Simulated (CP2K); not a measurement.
# HF/cc-pVDZ run of C2H6Se (dimethyl selenide), part 2 of 2

CP2K 2026.2. Earlier steps stand in the parts before.

**3. The distorted shape**

Input file molecule.xyz:

```xyz
9

C     -0.646897     0.327971    -0.716026
Se     1.084603     0.229271     0.153774
C      0.573203    -1.013229     1.553374
H     -0.945097    -0.654229    -1.081226
H     -0.489400     1.349300    -1.982000
H     -1.395497     0.720271    -0.028426
H     -0.210697    -0.582629     2.175774
H      0.239103    -1.955929     1.121074
H      1.459003    -1.190629     2.162274
```

Input file job.inp:

```
&GLOBAL
   PROJECT_NAME job
   RUN_TYPE ENERGY
   PRINT_LEVEL MEDIUM
&END
&FORCE_EVAL
   METHOD QS
   &DFT
      BASIS_SET_FILE_NAME ./cc_pvdz.basis
      POTENTIAL_FILE_NAME POTENTIAL
      &QS
         METHOD GAPW
         EPS_DEFAULT 1.0E-10
      &END
      &MGRID
         CUTOFF 280
         REL_CUTOFF 50
         NGRIDS 4
      &END
      &POISSON
         PERIODIC NONE
         POISSON_SOLVER MULTIPOLE
      &END
      &SCF
         SCF_GUESS ATOMIC
         EPS_SCF 1.0E-07
         MAX_SCF 80
         ADDED_MOS 3
         &DIAGONALIZATION
            ALGORITHM STANDARD
         &END
         &MIXING
            METHOD DIRECT_P_MIXING
            ALPHA 0.4
         &END
      &END
      &XC
         &XC_FUNCTIONAL NONE
         &END
         &HF
            FRACTION 1
            &SCREENING
               EPS_SCHWARZ 1.0E-10
            &END
            &MEMORY
               MAX_MEMORY 1050
            &END
         &END
      &END
      &PRINT
         &MOMENTS
            PERIODIC F
            REFERENCE COM
            MAX_MOMENT 1
         &END
         &MO ON
            ENERGIES T
            OCCUPATION_NUMBERS T
            NDIGITS 6
            &EACH
               QS_SCF 0
            &END
            ADD_LAST NUMERIC
         &END
         &LOWDIN ON
         &END
         &HIRSHFELD OFF
         &END
      &END
   &END
   &SUBSYS
      &CELL
         ABC 9.9 10.3 11.2
         PERIODIC NONE
      &END
      &TOPOLOGY
         COORD_FILE_NAME molecule.xyz
         COORD_FILE_FORMAT XYZ
         &CENTER_COORDINATES
         &END
      &END
      &KIND C
         BASIS_SET cc-pVDZ
         POTENTIAL ALL
         LEBEDEV_GRID 194
         RADIAL_GRID 100
      &END
      &KIND Se
         BASIS_SET cc-pVDZ
         POTENTIAL ALL
         LEBEDEV_GRID 194
         RADIAL_GRID 100
      &END
      &KIND H
         BASIS_SET cc-pVDZ
         POTENTIAL ALL
         LEBEDEV_GRID 194
         RADIAL_GRID 100
      &END
   &END
&END
```

Launch:

```bash
$ OMP_NUM_THREADS=1 cp2k.psmp job.inp > job.out
```

The log of the run:

```text
CP2K| version string:                                       CP2K version 2026.2
 CP2K| Input file name                                                   job.inp

 GLOBAL| Basis set file name                                     ./cc_pvdz.basis
 GLOBAL| Potential file name                                           POTENTIAL
 GLOBAL| Coordinate file name                                       molecule.xyz
 GLOBAL| Method name                                                        CP2K
 GLOBAL| Project name                                                        job
 GLOBAL| Run type                                                         ENERGY
 GLOBAL| FFT library                                                       FFTW3
 GLOBAL| Diagonalization library                                       ScaLAPACK
 GLOBAL| Global print level                                               MEDIUM
 GLOBAL| Total number of message passing processes                             1
 GLOBAL| Number of threads for this process                                    1
 GLOBAL| CPU model name                                                  UNKNOWN

 CELL| Volume [angstrom^3]:                                          1142.064000
 CELL| Vector a [angstrom]:       9.900     0.000     0.000   |a| =     9.900000
 CELL| Vector b [angstrom]:       0.000    10.300     0.000   |b| =    10.300000
 CELL| Vector c [angstrom]:       0.000     0.000    11.200   |c| =    11.200000
 CELL| Angle (b,c), alpha [degree]:                                    90.000000
 CELL| Angle (a,c), beta  [degree]:                                    90.000000
 CELL| Angle (a,b), gamma [degree]:                                    90.000000
 CELL| Numerically orthorhombic:                                             YES
 CELL| Periodicity                                                          NONE

 GENERATE|  Preliminary Number of Bonds generated:                             0
 GENERATE|  Achieved consistency in connectivity generation.

 PW_GRID| Information for grid number                                          1
 PW_GRID| Cutoff [a.u.]                                                     25.4
 PW_GRID| spherical cutoff:                                                   NO
 PW_GRID|   Bounds   1              0      49                Points:          50
 PW_GRID|   Bounds   2              0      49                Points:          50
 PW_GRID|   Bounds   3              0      49                Points:          50
 PW_GRID| Volume element (a.u.^3)  0.6166E-01     Volume (a.u.^3)      7707.0300
 PW_GRID| Grid span                                                    HALFSPACE

 DFT| Spin restricted Kohn-Sham (RKS) calculation                            RKS
 DFT| Multiplicity                                                             1
 DFT| Number of spin states                                                    1
 DFT| Charge                                                                   0
 DFT| Self-interaction correction (SIC)                                       NO
 DFT| Cutoffs: density                                              1.000000E-10
 DFT|          gradient                                             1.000000E-10
 DFT|          tau                                                  1.000000E-10
 DFT|          cutoff_smoothing_range                               0.000000E+00
 DFT| XC density smoothing                                                  NONE
 DFT| XC derivatives                                                          PW

 FUNCTIONAL| NO EXCHANGE-CORRELATION FUNCTIONAL USED.

 QS| Method:                                                                GAPW
 QS| Density plane wave grid type                        NON-SPHERICAL FULLSPACE
 QS| Number of grid levels:                                                    4
 QS| Density cutoff [a.u.]:                                                140.0
 QS| Multi grid cutoff [a.u.]: 1) grid level                               140.0
 QS|                           2) grid level                                46.7
 QS|                           3) grid level                                15.6
 QS|                           4) grid level                                 5.2
 QS| Grid level progression factor:                                          3.0
 QS| Relative density cutoff [a.u.]:                                        25.0
 QS| Interaction thresholds: eps_pgf_orb:                                1.0E-05
 QS|                         eps_filter_matrix:                          0.0E+00
 QS|                         eps_core_charge:                            1.0E-12
 QS|                         eps_rho_gspace:                             1.0E-10
 QS|                         eps_rho_rspace:                             1.0E-10
 QS|                         eps_gvg_rspace:                             1.0E-05
 QS|                         eps_ppl:                                    1.0E-02
 QS|                         eps_ppnl:                                   1.0E-07
 QS| GAPW|      One center basis from orbital basis primitives
 QS| GAPW|                   eps_fit:                                    1.0E-04
 QS| GAPW|                   eps_iso:                                    1.0E-12
 QS| GAPW|                   eps_svd:                                    1.0E-08
 QS| GAPW|                   eps_cpc:                                    1.0E-10
 QS| GAPW|   atom-r-grid: quadrature:                                     GC_LOG
 QS| GAPW|      atom-s-grid:  max l :                                          4
 QS| GAPW|      max_l_rho0 :                                                   2

 ATOMIC KIND INFORMATION
[... 187 lines left out ...]
  Step     Update method      Time    Convergence         Total energy    Change
[... 1 line left out ...]
  Decoupling Energy:                                               0.0001209559
[... 1 line left out ...]
 POWELL| Error in trust region
 POWELL| Error in trust region
[... 2 lines left out ...]
  Decoupling Energy:                                               0.0000375738
[... 1 line left out ...]
  Decoupling Energy:                                               0.0000146371
[... 1 line left out ...]
  Decoupling Energy:                                               0.0000081932
[... 1 line left out ...]
  Decoupling Energy:                                               0.0000073207
[... 1 line left out ...]
  Decoupling Energy:                                               0.0000084631
[... 1 line left out ...]
  Decoupling Energy:                                               0.0000102623
[... 1 line left out ...]
  Decoupling Energy:                                               0.0000121560
[... 1 line left out ...]
  Decoupling Energy:                                               0.0000216344
[... 1 line left out ...]
  Decoupling Energy:                                               0.0000216585
    10 DIIS/Diag.  0.38E-03    0.3     0.00076250     -2478.9533930502 -7.70E-08
  Decoupling Energy:                                               0.0000219284
    11 DIIS/Diag.  0.13E-03    0.3     0.00019493     -2478.9533934328 -3.83E-07
  Decoupling Energy:                                               0.0000220293
    12 DIIS/Diag.  0.33E-04    0.3     0.00008330     -2478.9533934729 -4.01E-08
  Decoupling Energy:                                               0.0000220209
    13 DIIS/Diag.  0.73E-05    0.3     0.00002842     -2478.9533934765 -3.64E-09
  Decoupling Energy:                                               0.0000220224
    14 DIIS/Diag.  0.26E-05    0.3     0.00000509     -2478.9533934768 -2.93E-10
  Decoupling Energy:                                               0.0000220229
    15 DIIS/Diag.  0.11E-05    0.3     0.00000112     -2478.9533934768 -1.82E-11
  Decoupling Energy:                                               0.0000220229
    16 DIIS/Diag.  0.41E-06    0.3     0.00000075     -2478.9533934768 -9.09E-13
  Decoupling Energy:                                               0.0000220228
    17 DIIS/Diag.  0.12E-06    0.3     0.00000017     -2478.9533934768 -3.64E-12
  Decoupling Energy:                                               0.0000220227
    18 DIIS/Diag.  0.31E-07    0.3     0.00000003     -2478.9533934768  9.09E-13

  *** SCF run converged in    18 steps ***

  Electronic density on regular grids:        -30.8317125706       21.1682874294
  Core density on regular grids:               52.0000000000        0.0000000000
  Hard and soft densities (Lebedev):          -69.0080719707      -47.8397849086
  Total Rho_soft + Rho1_hard - Rho1_soft      -51.9999996326
  Total charge density (r-space):               0.0000003674
  Total Rho_soft + Rho0_soft (g-space):         0.0000002692

  Overlap energy of the core charge distribution:               0.00000477028093
  Self energy of the core charge distribution:               -706.10319834544259
  Core Hamiltonian energy:                                  -1954.54428917597284
  Hartree energy:                                             157.05919845134707
  Exchange-correlation energy:                                  0.00000000000000
  Hartree-Fock Exchange energy:                               -97.84701856615287

  GAPW| Exc from hard and soft atomic rho1:                     0.00000000000000
  GAPW| local Eh = 1 center integrals:                        122.48190938910251

  Total energy:                                             -2478.95339347683785

 MO| EIGENVALUES AND OCCUPATION NUMBERS
 MO|
 MO|  Index      Eigenvalue [a.u.]        Eigenvalue [eV]             Occupation
 MO|      1            -460.869614          -12540.899976               2.000000
 MO|      2             -60.667465           -1650.845679               2.000000
 MO|      3             -54.270159           -1476.766134               2.000000
[... 25 lines of this table left out ...]
 MO|     29               0.188577               5.131430               0.000000
 MO| Sum:                                                              52.000000
 MO| E(Fermi):           -0.318715 a.u.         -8.672677 eV
 MO| Band gap:            0.438917 a.u.         11.943533 eV

 !-----------------------------------------------------------------------------!
                     Mulliken Population Analysis

 #  Atom  Element  Kind  Atomic population                           Net charge
       1     C        1          6.268508                             -0.268508
       2     Se       2         33.955846                              0.044154
       3     C        1          6.214268                             -0.214268
[... 5 lines of this table left out ...]
       9     H        3          0.924585                              0.075415
 # Total charge                             52.000000                  0.000000

 !-----------------------------------------------------------------------------!

 LOWDIN POPULATION ANALYSIS

 #  Atom  Element  Kind  Atomic population                           Net charge
       1     C        1          6.493979                             -0.493979
       2     Se       2         33.741151                              0.258849
       3     C        1          6.557436                             -0.557436
[... 5 lines of this table left out ...]
       9     H        3          0.847294                              0.152706
 # Total charge                             52.000000                  0.000000

 ELECTRIC/MAGNETIC MOMENTS
  Reference Point [Bohr]             10.73968809     10.43596689     10.82549842
  Charges
    Electronic=    -52.00000000    Core=    52.00000000    Total=     0.00000000
  Dipoles are based on the traditional operator.
  Dipole moment [Debye]
    X= -0.1276964E+01 Y= -0.1097591E+01 Z=  0.8769823E+00  Total=      1.8985361

 ENERGY| Total FORCE_EVAL ( QS ) energy [hartree]          -2478.953393476837846

 MEMORY| Estimated peak process memory [MiB]                                 602

 -------------------------------------------------------------------------------
 ----                             MULTIGRID INFO                            ----
 -------------------------------------------------------------------------------
 count for grid        1:         111794          cutoff [a.u.]          140.00
 count for grid        2:           4044          cutoff [a.u.]           46.67
 count for grid        3:           2965          cutoff [a.u.]           15.56
 count for grid        4:             64          cutoff [a.u.]            5.19
 total gridlevel count  :         118867

 -------------------------------------------------------------------------------
 -                                                                             -
 -                                T I M I N G                                  -
 -                                                                             -
 -------------------------------------------------------------------------------
 SUBROUTINE                       CALLS  ASD         SELF TIME        TOTAL TIME
                                MAXIMUM       AVERAGE  MAXIMUM  AVERAGE  MAXIMUM
 CP2K                                 1  1.0    0.014    0.014   23.132   23.132
 qs_energies                          1  2.0    0.000    0.000   22.846   22.846
 scf_env_do_scf                       1  3.0    0.000    0.000   22.701   22.701
 scf_env_do_scf_inner_loop           18  4.0    0.001    0.001   22.701   22.701
 qs_ks_update_qs_env                 18  5.0    0.000    0.000   21.068   21.068
 rebuild_ks_matrix                   18  6.0    0.000    0.000   21.067   21.067
 qs_ks_build_kohn_sham_matrix        18  7.0    0.002    0.002   21.067   21.067
 hfx_ks_matrix                       18  8.0    0.000    0.000   17.633   17.633
 integrate_four_center               18  9.0    0.003    0.003   17.632   17.632
 integrate_four_center_main          18 10.0    0.002    0.002   16.001   16.001
 integrate_four_center_bin           18 11.0   16.000   16.000   16.000   16.000
 fft_wrap_pw1pw2                    203  9.3    0.002    0.002    2.899    2.899
 fft_wrap_pw1pw2_140                 92 10.2    0.035    0.035    2.697    2.697
 qs_rho_update_rho_low               19  5.0    0.000    0.000    1.717    1.717
 calculate_rho_elec                  19  6.0    0.071    0.071    1.697    1.697
 -------------------------------------------------------------------------------

 -------------------------------------------------------------------------------
```

Run time: 23 s. Hardware: 1 thread of Arm Neoverse V2, shared host; peak memory 0.59 GiB.

**4. Outcome**

This closing draws on all 2 parts.

At HF/cc-pVDZ:

```
                                                         quantity           value
                                        first shape: total energy  -2479.03770 Eh
                                       first shape: dipole moment          1.63 D
                                         first shape: HOMO energy        -8.53 eV
                                         first shape: LUMO energy         4.38 eV
                                       first shape: HOMO–LUMO gap        12.91 eV
                                    distorted shape: total energy  -2478.95339 Eh
                                   distorted shape: dipole moment          1.90 D
                                     distorted shape: HOMO energy        -8.67 eV
                                     distorted shape: LUMO energy         3.27 eV
                                   distorted shape: HOMO–LUMO gap        11.94 eV
energy change with the C1–H5 bond stretched from 1.089 to 1.634 Å        2.294 eV
```

With the C1–H5 bond stretched from 1.089 to 1.634 Å the energy rises by 2.29 eV (221 kJ/mol). The first shape isn't relaxed at this level, so the change isn't measured from a minimum.
